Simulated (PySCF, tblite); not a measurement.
**C6H12BBr: geometry, infrared bands and NMR shifts**

Aim: predict the infrared bands and NMR shifts of C6H12BBr (`C=CCC(C)(C)BBr`).

Programs: tblite 0.8.0 and PySCF 2.14.0, with density-fitted response routines of our own. Each step states its level of theory. These are calculated values for one molecule in the gas phase, unless marked as measured. Atoms are numbered from 0 throughout.

## (1) The starting structure

20 atoms, charge 0, multiplicity 1; geometry from: force field or distance geometry start.

Bonds of the start (Å): C0–C1 1.36, C1–C2 1.49, C2–C3 1.53, C3–C4 1.50, C3–C5 1.52, C3–B6 1.59, B6–Br7 1.99, C0–H8 1.08, C0–H9 1.08, C1–H10 1.09, C2–H11 1.12, C2–H12 1.11, C4–H13 1.12, C4–H14 1.11, C4–H15 1.10, C5–H16 1.12, C5–H17 1.11, C5–H18 1.10, B6–H19 1.19.

## (2) Optimising the geometry with GFN2-xTB

Job settings and geometry (Å):

```
{"job": {"kind": "relax", "xc": "GFN2-xTB", "basis": "xTB"}, "charge": 0, "multiplicity": 1}
C      2.766700    -0.486900    -0.389400
C      1.756900     0.411300    -0.224100
C      0.639900     0.015900     0.677900
C     -0.651400     0.054200    -0.143300
C     -0.910700     1.423400    -0.686000
C     -1.780800    -0.296200     0.814300
B     -0.566400    -1.050000    -1.278800
Br    -2.260800    -1.836500    -1.968700
H      2.746000    -1.447900     0.098000
H      3.609900    -0.250600    -1.028000
H      1.784200     1.382200    -0.714700
H      0.819700    -1.043400     0.977600
H      0.594600     0.706700     1.548500
H     -0.139900     1.756300    -1.428700
H     -0.822600     2.126100     0.170500
H     -1.880100     1.510100    -1.197600
H     -1.382600    -0.494300     1.843000
H     -2.221000    -1.250000     0.464200
H     -2.510400     0.513900     0.927000
H      0.403700    -1.733300    -1.284200
```

The run is started by

```
$ OMP_NUM_THREADS=1 python probes_run.py task.json out
```

One launch serves the whole session: the jobs run in the order shown.

**Question.** This job is followed by: GFN2-xTB harmonic vibrations, gas phase; GIAO PBE0/pcSseg-1 NMR shielding, non-relativistic, gas phase. Predict these results of the whole session: strongest single infrared mode (GFN2-xTB); zero-point energy (GFN2-xTB); ¹³C shifts against TMS (PBE0/pcSseg-1, means over atoms taken as alike); ¹H shifts against TMS (PBE0/pcSseg-1, means over atoms taken as alike); ¹¹B shifts against BF3·OEt2 (PBE0/pcSseg-1); ⁷⁹Br shifts against HBr (PBE0/pcSseg-1); surface potential, least and greatest.

As calculated:

| quantity | value |
| --- | --- |
| strongest single infrared mode (GFN2-xTB) | 688 cm⁻¹, 84 km/mol |
| zero-point energy (GFN2-xTB) | 103.9 kcal/mol |
| ¹³C shifts against TMS (PBE0/pcSseg-1, means over atoms taken as alike) | 146.8, 123.0, 50.3, 38.0, 28.0 ppm |
| ¹H shifts against TMS (PBE0/pcSseg-1, means over atoms taken as alike) | 7.59, 6.36, 5.29, 5.17, 2.25, 1.23 ppm |
| ¹¹B shifts against BF3·OEt2 (PBE0/pcSseg-1) | 84.5 ppm |
| ⁷⁹Br shifts against HBr (PBE0/pcSseg-1) | 586 ppm |
| surface potential, least and greatest | -0.58 V and 0.81 V |

In words: Relaxing lowered the energy by 0.961 eV in 164 steps; the close pair that moved most is B6–Br7, from 1.991 to 1.856 Å. All 54 modes are real, so the xTB geometry is a minimum. The strongest single mode, at 688 cm⁻¹, moves mainly B6 and H19. Unscaled tight-binding wavenumbers are off by several per cent, some by more. Its intensities can rank the bands wrongly. C1 (alkene CH) lies farthest downfield among carbon, at 146.8 ppm; an sp2 carbon of a C=C bond. At PBE0/pcSseg-1: The widest tensor belongs to Br7: span 1538 ppm, with a paramagnetic part of -1089 ppm. By nearest atom (PBE0/pcSseg-1), the HOMO sits on C0 29 %; C1 23 % and the LUMO on B6 54 %; Br7 16 %. Spin-orbit coupling is left out, which matters for shieldings and couplings at and beside the heavy atoms.

Wall-clock times with 20 atoms in the input: PBE0/pcSseg-1 NMR shielding in PySCF, 1.8 min, on one thread of Arm Neoverse N1. The hosts were shared, so the times are rough.
